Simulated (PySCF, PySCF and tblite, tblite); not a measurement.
# C10H10Se2: telling isomers apart by computed NMR

Aim: see whether computed shieldings tell isomers of C10H10Se2 apart.

Programs: PySCF 2.14.0 with density-fitted response routines of our own, and tblite 0.8.0. All values are computed, except where a source is named. Atoms count from 0 throughout.

### Step 1. The molecule as given

22 atoms, charge 0, multiplicity 1; geometry from: distance geometry. This is the first candidate.

Bonds of the start (Å): C0–C1 1.36, C0–C4 1.34, C0–H12 1.11, C10–C11 1.52, C11–H19 1.09, C11–H20 1.09, C11–H21 1.10, C1–H13 1.09, C1–Se2 1.92, C3–C4 1.36, C3–C6 1.65, C4–C5 1.52, C5–H14 1.10, C5–H15 1.11, C5–H16 1.12, C6–C10 1.37, C6–Se7 1.99, C8–C9 1.35, C8–H17 1.10, C9–C10 1.34, C9–H18 1.11, Se2–C3 1.88, Se7–C8 2.01.

### Step 2. GFN2-xTB relaxation, isomer A, conformer 1

The job: settings as JSON, then the geometry in Å.

```
{"job": {"xc": "GFN2-xTB", "basis": "xTB", "kind": "relax"}, "charge": 0, "multiplicity": 1}
C      3.051200    -0.018700     0.124500
C      3.137600    -1.371800     0.104600
Se     1.358000    -2.084300     0.036600
C      0.752700    -0.300200     0.020100
C      1.827400     0.534300     0.089300
C      1.617200     2.042400     0.087800
C     -0.774800     0.334600    -0.030100
Se    -1.350400     2.235800    -0.022500
C     -3.147100     1.336100    -0.108700
C     -3.054000    -0.011900    -0.117600
C     -1.822400    -0.546100    -0.080700
C     -1.582600    -2.044100    -0.087100
H      3.978800     0.590900     0.180500
H      4.047400    -1.973900     0.141900
H      1.086100     2.337100    -0.833500
H      1.019500     2.371500     0.961600
H      2.598200     2.572800     0.150700
H     -4.080600     1.920200    -0.140000
H     -3.975600    -0.630500    -0.160500
H     -2.555000    -2.538000    -0.157100
H     -1.113700    -2.396900     0.828200
H     -1.028300    -2.340000    -0.988800
```

The run is started by

```bash
OMP_NUM_THREADS=1 python ens_run.py task.json out
```

This one command runs the whole study; its stages follow in the order run.

The program printed:

```text
step      E/eV     max force
  0    -891.56934    3.956
  1    -892.36632    2.514
  2    -892.65578    1.513
  3    -892.77366    0.764
  4    -892.83353    0.662
  5    -892.89593    0.743
  6    -892.93885    0.676
  7    -892.98333    0.583
  8    -893.02387    0.432
  9    -893.05360    0.384
 10    -893.07621    0.323
 11    -893.09308    0.357
 12    -893.10471    0.268
 13    -893.11325    0.228
 14    -893.11904    0.190
 15    -893.12326    0.186
 16    -893.12669    0.161
 17    -893.12974    0.135
 18    -893.13265    0.151
 19    -893.13543    0.121
 20    -893.13823    0.120
 21    -893.14100    0.114
 22    -893.14329    0.099
 23    -893.14470    0.080
 24    -893.14545    0.068
 25    -893.14595    0.049
 26    -893.14629    0.044
 27    -893.14645    0.036
 28    -893.14645    0.036
 29    -893.14649    0.028
 30    -893.14656    0.021
 31    -893.14658    0.019
 32    -893.14661    0.011
 33    -893.14663    0.007
 34    -893.14663    0.006
 35    -893.14664    0.004
```

Gain 1.577 eV; displacement 0.17 Å root mean square.

**GFN2-xTB relaxation, isomer A, conformer 2**

The job: settings as JSON, then the geometry in Å.

```
{"job": {"xc": "GFN2-xTB", "basis": "xTB", "kind": "relax"}, "charge": 0, "multiplicity": 1}
C     -2.958900     0.826900     0.522700
C     -3.027700     2.166500     0.754200
Se    -1.229600     2.694200     0.907100
C     -0.636700     0.880400     0.574600
C     -1.786300     0.199700     0.445800
C     -1.767000    -1.330500     0.279600
C      0.941500     0.669700     0.422300
Se     2.010900     2.012000     1.204000
C      3.637300     0.914300     0.777100
C      3.098900    -0.173200     0.176100
C      1.781600    -0.308400    -0.010300
C      1.217600    -1.493300    -0.790900
H     -3.950300     0.281600     0.403000
H     -3.905200     2.785900     0.853500
H     -1.666200    -1.566500    -0.759900
H     -0.961900    -1.697200     0.946500
H     -2.736500    -1.753200     0.636500
H      4.669400     1.132100     0.975900
H      3.814900    -0.974500    -0.162400
H      0.450100    -1.142000    -1.461300
H      0.934300    -2.317500    -0.181300
H      2.059400    -1.787700    -1.492900
```

The program printed:

```text
step      E/eV     max force
  0    -891.26771    5.564
  1    -892.11594    2.071
  2    -892.29017    0.956
  3    -892.42156    0.839
  4    -892.50974    0.807
  5    -892.59734    1.079
  6    -892.65483    0.860
  7    -892.69606    0.549
  8    -892.74117    0.632
  9    -892.77553    0.552
 10    -892.79243    0.287
 11    -892.79897    0.127
 12    -892.80210    0.126
 13    -892.80543    0.166
 14    -892.80935    0.193
 15    -892.81382    0.223
 16    -892.81843    0.207
 17    -892.82314    0.140
 18    -892.82823    0.149
 19    -892.83337    0.157
 20    -892.83753    0.178
 21    -892.84051    0.116
 22    -892.84296    0.112
 23    -892.84555    0.121
 24    -892.84843    0.132
 25    -892.85141    0.133
 26    -892.85461    0.121
 27    -892.85840    0.135
 28    -892.86299    0.149
 29    -892.86836    0.167
 30    -892.87468    0.180
 31    -892.88196    0.180
 32    -892.88975    0.192
 33    -892.89697    0.169
 34    -892.90249    0.158
 35    -892.90640    0.151
 36    -892.90968    0.120
 37    -892.91305    0.126
 38    -892.91695    0.159
 39    -892.92134    0.169
 40    -892.92571    0.206
 41    -892.93037    0.145
 42    -892.93613    0.159
 43    -892.94178    0.182
 44    -892.94809    0.220
 45    -892.95531    0.268
 46    -892.96203    0.281
 47    -892.96854    0.224
 48    -892.97492    0.195
 49    -892.98088    0.151
 50    -892.98608    0.143
 51    -892.99010    0.167
 52    -892.99377    0.174
 53    -892.99802    0.154
 54    -893.00535    0.135
 55    -893.00854    0.143
 56    -893.01418    0.141
 57    -893.01824    0.136
 58    -893.02219    0.107
 59    -893.02459    0.090
 60    -893.02607    0.099
 61    -893.02733    0.092
 62    -893.02860    0.086
 63    -893.03060    0.109
 64    -893.03171    0.080
 65    -893.03311    0.076
 66    -893.03416    0.090
 67    -893.03546    0.107
 68    -893.03701    0.116
 69    -893.03866    0.117
 70    -893.03993    0.075
 71    -893.04073    0.055
 72    -893.04125    0.056
 73    -893.04169    0.047
 74    -893.04209    0.042
 75    -893.04245    0.043
 76    -893.04279    0.046
 77    -893.04310    0.035
 78    -893.04310    0.035
 79    -893.04321    0.022
 80    -893.04333    0.018
 81    -893.04337    0.017
 82    -893.04343    0.015
 83    -893.04346    0.013
 84    -893.04349    0.013
 85    -893.04352    0.015
 86    -893.04355    0.015
 87    -893.04359    0.013
 88    -893.04363    0.013
 89    -893.04366    0.013
 90    -893.04369    0.014
 91    -893.04373    0.017
 92    -893.04377    0.017
 93    -893.04382    0.019
 94    -893.04386    0.020
 95    -893.04390    0.016
 96    -893.04395    0.018
 97    -893.04399    0.020
 98    -893.04404    0.018
 99    -893.04409    0.019
100    -893.04413    0.018
101    -893.04417    0.022
102    -893.04422    0.022
103    -893.04426    0.018
104    -893.04431    0.015
105    -893.04435    0.018
106    -893.04440    0.023
107    -893.04446    0.025
108    -893.04452    0.020
109    -893.04458    0.016
110    -893.04462    0.017
111    -893.04465    0.016
112    -893.04468    0.015
113    -893.04470    0.011
114    -893.04472    0.009
115    -893.04474    0.010
116    -893.04476    0.009
117    -893.04477    0.011
118    -893.04479    0.012
119    -893.04481    0.010
120    -893.04482    0.009
121    -893.04484    0.011
122    -893.04485    0.010
123    -893.04487    0.011
124    -893.04490    0.012
125    -893.04492    0.011
126    -893.04494    0.014
127    -893.04496    0.011
128    -893.04498    0.010
129    -893.04499    0.009
130    -893.04501    0.013
131    -893.04503    0.014
132    -893.04506    0.016
133    -893.04508    0.015
134    -893.04511    0.011
135    -893.04513    0.014
136    -893.04515    0.012
137    -893.04517    0.011
138    -893.04518    0.010
139    -893.04519    0.010
140    -893.04521    0.011
141    -893.04522    0.010
142    -893.04525    0.014
143    -893.04527    0.014
144    -893.04531    0.016
145    -893.04534    0.014
146    -893.04537    0.012
147    -893.04539    0.011
148    -893.04540    0.009
149    -893.04541    0.008
150    -893.04541    0.006
151    -893.04542    0.007
152    -893.04542    0.005
153    -893.04542    0.003
```

Relaxing gained 1.778 eV and moved the atoms by 0.72 Å on average (rms).

### Step 3. Shieldings, isomer A, conformer 1: PBE0/6-31G*

The job: settings as JSON, then the geometry in Å.

```
{"job": {"xc": "PBE0", "basis": "6-31G*", "kind": "nmr", "pop": true}, "charge": 0, "multiplicity": 1}
C      3.046391     0.052932     0.127716
C      3.029144    -1.302556     0.112405
Se     1.311212    -1.962167     0.033156
C      0.696614    -0.163619     0.027186
C      1.784156     0.691744     0.081895
C      1.705492     2.180996     0.094159
C     -0.698204     0.164278    -0.025632
Se    -1.311924     1.963180    -0.023089
C     -3.030249     1.304663    -0.101470
C     -3.048350    -0.050788    -0.122955
C     -1.786191    -0.690377    -0.082770
C     -1.705988    -2.179491    -0.104216
H      3.961829     0.620160     0.172096
H      3.878712    -1.960043     0.140864
H      1.211668     2.556185    -0.806630
H      1.139340     2.538180     0.959046
H      2.705304     2.605712     0.139542
H     -3.879480     1.962826    -0.124933
H     -3.964398    -0.617133    -0.167842
H     -2.704848    -2.605644    -0.156576
H     -1.215235    -2.559798     0.796229
H     -1.135408    -2.529854    -0.969031
```

The program printed:

```text
coarse grid: 91184 points
cycle   1  E = -5188.4694556497  dE =  5.104e-01  |g| = 5.061e-01  |ddm| = 5.165e+00
cycle   2  E = -5188.4371283435  dE =  3.233e-02  |g| = 6.030e-01  |ddm| = 1.222e+00
cycle   3  E = -5188.5293595169  dE = -9.223e-02  |g| = 1.136e-01  |ddm| = 8.756e-01
cycle   4  E = -5188.5329779908  dE = -3.618e-03  |g| = 3.769e-02  |ddm| = 1.963e-01
cycle   5  E = -5188.5332511257  dE = -2.731e-04  |g| = 1.831e-02  |ddm| = 5.212e-02
cycle   6  E = -5188.5333390352  dE = -8.791e-05  |g| = 6.886e-03  |ddm| = 2.803e-02
cycle   7  E = -5188.5333508496  dE = -1.181e-05  |g| = 1.847e-03  |ddm| = 8.586e-03
cycle   8  E = -5188.5333517195  dE = -8.700e-07  |g| = 3.248e-04  |ddm| = 2.160e-03
final grid: 191952 points
cycle   9  E = -5188.5334238997  dE = -4.763e-09  |g| = 5.420e-04  |ddm| = 2.345e-03
cycle  10  E = -5188.5334236513  dE =  2.484e-07  |g| = 1.081e-03  |ddm| = 1.772e-03
cycle  11  E = -5188.5334239762  dE = -3.249e-07  |g| = 1.429e-04  |ddm| = 1.251e-03
cycle  12  E = -5188.5334239813  dE = -5.116e-09  |g| = 2.445e-05  |ddm| = 1.635e-04
cycle  13  E = -5188.5334239814  dE = -1.446e-10  |g| = 5.886e-06  |ddm| = 2.571e-05
converged SCF energy = -5188.5334239814

GIAO shielding tensors (ppm)
atom      isotropic    diamagn.    paramagn.     s11        s22        s33       span
  0 C       69.067     257.378    -188.311     -0.661     70.042    137.819    138.480
  1 C       68.464     263.502    -195.038    -22.013     70.653    156.752    178.766
  2 Se    1365.010    3002.675   -1637.665   1176.950   1398.849   1519.230    342.279
  3 C       54.558     261.329    -206.771     -2.369     36.325    129.719    132.088
  4 C       68.809     250.758    -181.948     15.466     41.663    149.299    133.833
  5 C      174.717     255.965     -81.248    168.444    168.780    186.928     18.484
  6 C       54.508     261.315    -206.807     -2.445     36.334    129.635    132.081
  7 Se    1365.085    3002.677   -1637.591   1176.609   1399.451   1519.196    342.586
  8 C       68.457     263.499    -195.042    -22.025     70.635    156.763    178.788
  9 C       69.115     257.371    -188.256     -0.614     70.033    137.926    138.540
 10 C       68.807     250.786    -181.979     15.428     41.678    149.314    133.886
 11 C      174.742     255.984     -81.243    168.517    168.770    186.937     18.421
 12 H       25.355      28.986      -3.631     20.731     26.656     28.679      7.947
 13 H       25.020      27.857      -2.837     21.532     24.669     28.860      7.327
 14 H       29.915      32.368      -2.453     24.083     31.580     34.082      9.999
 15 H       29.912      32.375      -2.464     24.046     31.624     34.065     10.020
 16 H       29.641      30.586      -0.945     22.662     30.140     36.122     13.459
 17 H       25.020      27.853      -2.833     21.530     24.667     28.862      7.331
 18 H       25.354      28.971      -3.617     20.732     26.654     28.676      7.944
 19 H       29.643      30.583      -0.939     22.672     30.133     36.126     13.455
 20 H       29.914      32.371      -2.457     24.063     31.591     34.088     10.025
 21 H       29.912      32.382      -2.470     24.067     31.619     34.049      9.982
```

Wall time 86 s (1 thread of Arm Neoverse V1, shared host); peak memory 1.5 GiB.

Key values: HOMO -5.45 eV, LUMO -1.02 eV; dipole 0.00 D.

### Step 4. Shieldings, isomer A, conformer 2: PBE0/6-31G*

The job: settings as JSON, then the geometry in Å.

```
{"job": {"xc": "PBE0", "basis": "6-31G*", "kind": "nmr", "pop": false}, "charge": 0, "multiplicity": 1}
C     -2.876652     0.702537     0.373996
C     -2.866715     2.028273     0.094424
Se    -1.150348     2.727324     0.055312
C     -0.550956     0.981826     0.457526
C     -1.601283     0.111589     0.582258
C     -1.452793    -1.329610     0.949654
C      0.857027     0.675608     0.584548
Se     1.934452     1.503092     1.896752
C      3.328818     0.468943     1.246141
C      2.944994    -0.323803     0.216607
C      1.580134    -0.215260    -0.163336
C      1.021785    -0.987420    -1.314829
H     -3.784941     0.127115     0.445826
H     -3.722074     2.653541    -0.089132
H     -1.639815    -1.966392     0.084737
H     -0.450757    -1.531259     1.319774
H     -2.175076    -1.591827     1.721034
H      4.312481     0.534513     1.675635
H      3.622369    -0.988572    -0.293700
H      0.050459    -0.596323    -1.606618
H      0.909977    -2.039347    -1.051202
H      1.698501    -0.925165    -2.165668
```

The program printed:

```text
coarse grid: 91184 points
cycle   1  E = -5188.4733967471  dE =  4.569e-01  |g| = 5.089e-01  |ddm| = 5.086e+00
cycle   2  E = -5188.4271400621  dE =  4.626e-02  |g| = 6.389e-01  |ddm| = 1.265e+00
cycle   3  E = -5188.5306828200  dE = -1.035e-01  |g| = 1.510e-01  |ddm| = 9.794e-01
cycle   4  E = -5188.5377811140  dE = -7.098e-03  |g| = 3.453e-02  |ddm| = 2.489e-01
cycle   5  E = -5188.5380170297  dE = -2.359e-04  |g| = 1.514e-02  |ddm| = 4.226e-02
cycle   6  E = -5188.5380796442  dE = -6.261e-05  |g| = 5.668e-03  |ddm| = 2.176e-02
cycle   7  E = -5188.5380861069  dE = -6.463e-06  |g| = 2.024e-03  |ddm| = 7.232e-03
final grid: 191952 points
cycle   8  E = -5188.5382142546  dE =  4.859e-06  |g| = 4.650e-03  |ddm| = 7.923e-03
cycle   9  E = -5188.5381864780  dE =  2.778e-05  |g| = 1.099e-02  |ddm| = 1.741e-02
cycle  10  E = -5188.5382203029  dE = -3.382e-05  |g| = 4.383e-04  |ddm| = 1.222e-02
cycle  11  E = -5188.5382203492  dE = -4.622e-08  |g| = 3.995e-05  |ddm| = 4.226e-04
cycle  12  E = -5188.5382203496  dE = -4.220e-10  |g| = 1.461e-05  |ddm| = 7.531e-05
converged SCF energy = -5188.5382203496

GIAO shielding tensors (ppm)
atom      isotropic    diamagn.    paramagn.     s11        s22        s33       span
  0 C       72.060     257.516    -185.456      2.700     67.512    145.967    143.267
  1 C       63.700     261.045    -197.346    -22.457     59.795    153.761    176.219
  2 Se    1346.556    3001.488   -1654.932   1020.158   1439.423   1580.087    559.929
  3 C       55.215     262.221    -207.006     -4.123     48.872    120.897    125.020
  4 C       64.327     250.710    -186.383      1.366     40.793    150.823    149.457
  5 C      179.038     255.272     -76.234    167.240    174.622    195.250     28.009
  6 C       55.268     261.854    -206.586     -4.006     48.966    120.843    124.849
  7 Se    1346.768    3001.099   -1654.331   1020.790   1439.166   1580.347    559.557
  8 C       63.664     260.831    -197.167    -22.493     59.759    153.724    176.217
  9 C       72.070     257.448    -185.378      2.706     67.449    146.055    143.349
 10 C       64.285     251.012    -186.727      1.319     40.738    150.797    149.479
 11 C      179.028     255.903     -76.875    167.242    174.617    195.227     27.985
 12 H       25.455      29.308      -3.854     21.480     26.620     28.264      6.784
 13 H       24.949      26.853      -1.905     21.906     24.037     28.902      6.996
 14 H       30.218      33.076      -2.858     26.172     28.433     36.049      9.876
 15 H       30.364      34.318      -3.955     24.865     32.032     34.194      9.329
 16 H       30.192      31.011      -0.819     24.764     28.573     37.241     12.478
 17 H       24.946      26.598      -1.652     21.904     24.035     28.898      6.994
 18 H       25.454      29.438      -3.984     21.480     26.623     28.259      6.779
 19 H       30.365      35.222      -4.857     24.863     32.011     34.221      9.359
 20 H       30.214      33.187      -2.973     26.197     28.380     36.064      9.868
 21 H       30.192      31.820      -1.629     24.796     28.537     37.242     12.446
```

It took 79 s on 1 thread of Arm Neoverse V1, shared host; peak memory 1.5 GiB.

This run: HOMO -5.94 eV, LUMO -0.73 eV; dipole 1.48 D.

### Step 5. Averages, isomer A: properties at PBE0/6-31G*

The job: settings as JSON, then the geometry in Å.

```
{"job": {"study": "conf", "smiles": "Cc1cc[se]c1-c1[se]ccc1C", "search": {"seed": 8770, "n_embed": 200, "ff_keep": 30, "window": 2.5, "nmax": 7, "temps": [250, 298.15, 350], "t_ref": 298.15, "order": 0.0005}, "level": {"nmr": {"xc": "PBE0", "basis": "6-31G*"}}, "kind": "conf"}, "charge": 0, "multiplicity": 1}
C     -2.876652     0.702537     0.373996
C     -2.866715     2.028273     0.094424
Se    -1.150348     2.727324     0.055312
C     -0.550956     0.981826     0.457526
C     -1.601283     0.111589     0.582258
C     -1.452793    -1.329610     0.949654
C      0.857027     0.675608     0.584548
Se     1.934452     1.503092     1.896752
C      3.328818     0.468943     1.246141
C      2.944994    -0.323803     0.216607
C      1.580134    -0.215260    -0.163336
C      1.021785    -0.987420    -1.314829
H     -3.784941     0.127115     0.445826
H     -3.722074     2.653541    -0.089132
H     -1.639815    -1.966392     0.084737
H     -0.450757    -1.531259     1.319774
H     -2.175076    -1.591827     1.721034
H      4.312481     0.534513     1.675635
H      3.622369    -0.988572    -0.293700
H      0.050459    -0.596323    -1.606618
H      0.909977    -2.039347    -1.051202
H      1.698501    -0.925165    -2.165668
```

The program printed:

```text
conformer  sym    E(xTB)   E(DFT)   G(298.15 K)  weight  dipole/D
    1     C2h     0.000    2.998    3.944   0.0013    0.003
    2     C2      2.334    0.000    0.000   0.9987    1.479

mean shielding (ppm) by class
class atoms           250 K   298.15 K      350 K
  0 C  0,9           72.064     72.061     72.057
  1 C  1,8           63.684     63.688     63.695
  2 Se 2,7         1346.671   1346.685   1346.712
  3 C  3,6           55.241     55.241      55.24
  4 C  4,10          64.308     64.312     64.318
  5 C  5,11         179.031    179.027    179.021
  6 H  12,18         25.454     25.454     25.454
  7 H  13,17         24.947     24.947     24.947
  8 H  14,15,16      30.257     30.257     30.256
```

The search (ETKDG and KDG, none, GFN2-xTB) embedded 200 structures, kept 26 distinct ones after the force field and 2 after xTB; 2 were carried on (window 2.5 kcal/mol at the search's own energies). Energies: PBE0/6-31G* with D3(BJ).

Conformer by conformer (298 K):

```
no.  group  mirror pair  ΔE xTB  ΔE DFT    ΔG  weight (%)  μ (D)  Se2–C3–C6–Se7 (°)     A, B, C (GHz)
  1    C2h           no    0.00    3.00  3.94         0.1   0.00                180  0.97, 0.40, 0.28
  2     C2          yes    2.33    0.00  0.00        99.9   1.48                 61  0.85, 0.40, 0.32
```

Energies in kcal/mol. ΔG holds xTB vibrations and rotation, symmetry numbers and mirror pairs.

Weights (%) by temperature:

| no. | 250 K | 298 K | 350 K |
| --- | --- | --- | --- |
| 2 | 100.0 | 99.9 | 99.7 |
| 1 | 0.0 | 0.1 | 0.3 |

How the weights hang on the way they are made:

```
                                  scheme    2    1  mean μ (D)
                         DFT free energy  100    0        1.48
            DFT energy, symmetry counted  100    0        1.47
                        DFT energy alone   99    1        1.47
            xTB energy, symmetry counted    4   96        0.06
                         xTB free energy    9   91        0.13
                   lowest conformer only  100    0        1.48
                           equal weights   50   50        0.74
conformers found from three starts alone    0  100        0.00
```

Shifts against references run at the same level (1H TMS 32.41, 13C TMS 196.4, 77Se Me2Se 1912 ppm of shielding), by class of atoms, at 298 K:

| atoms | environment | no. 2 | no. 1 | average |
| --- | --- | --- | --- | --- |
| C3, C6 | substituted aromatic carbon | 141.1 | 141.9 | 141.1 |
| C1, C8 | aromatic CH next to the ring selenium | 132.7 | 127.9 | 132.7 |
| C4, C10 | substituted aromatic carbon | 132.1 | 127.6 | 132.1 |
| C0, C9 | aromatic CH | 124.3 | 127.3 | 124.3 |
| C5, C11 | methyl carbon on an aromatic ring | 17.4 | 21.7 | 17.4 |
| H13, H17 | hydrogen on an aromatic CH next to the ring selenium | 7.46 | 7.39 | 7.46 |
| H12, H18 | hydrogen on an aromatic CH | 6.96 | 7.06 | 6.96 |
| H14, H15, H16 and 3 more | hydrogen on a methyl carbon on an aromatic ring | 2.15 | 2.59 | 2.15 |
| Se2, Se7 | selenium bonded to 2 C, in a 5-membered ring | 565 | 547 | 565 |

Effective distances for nuclear Overhauser effects, ⟨r⁻⁶⟩^(−1/6) over all pairs of two classes (Å): H12···H13 2.90; H12···H14 3.31.

[end of part 1 of 4]
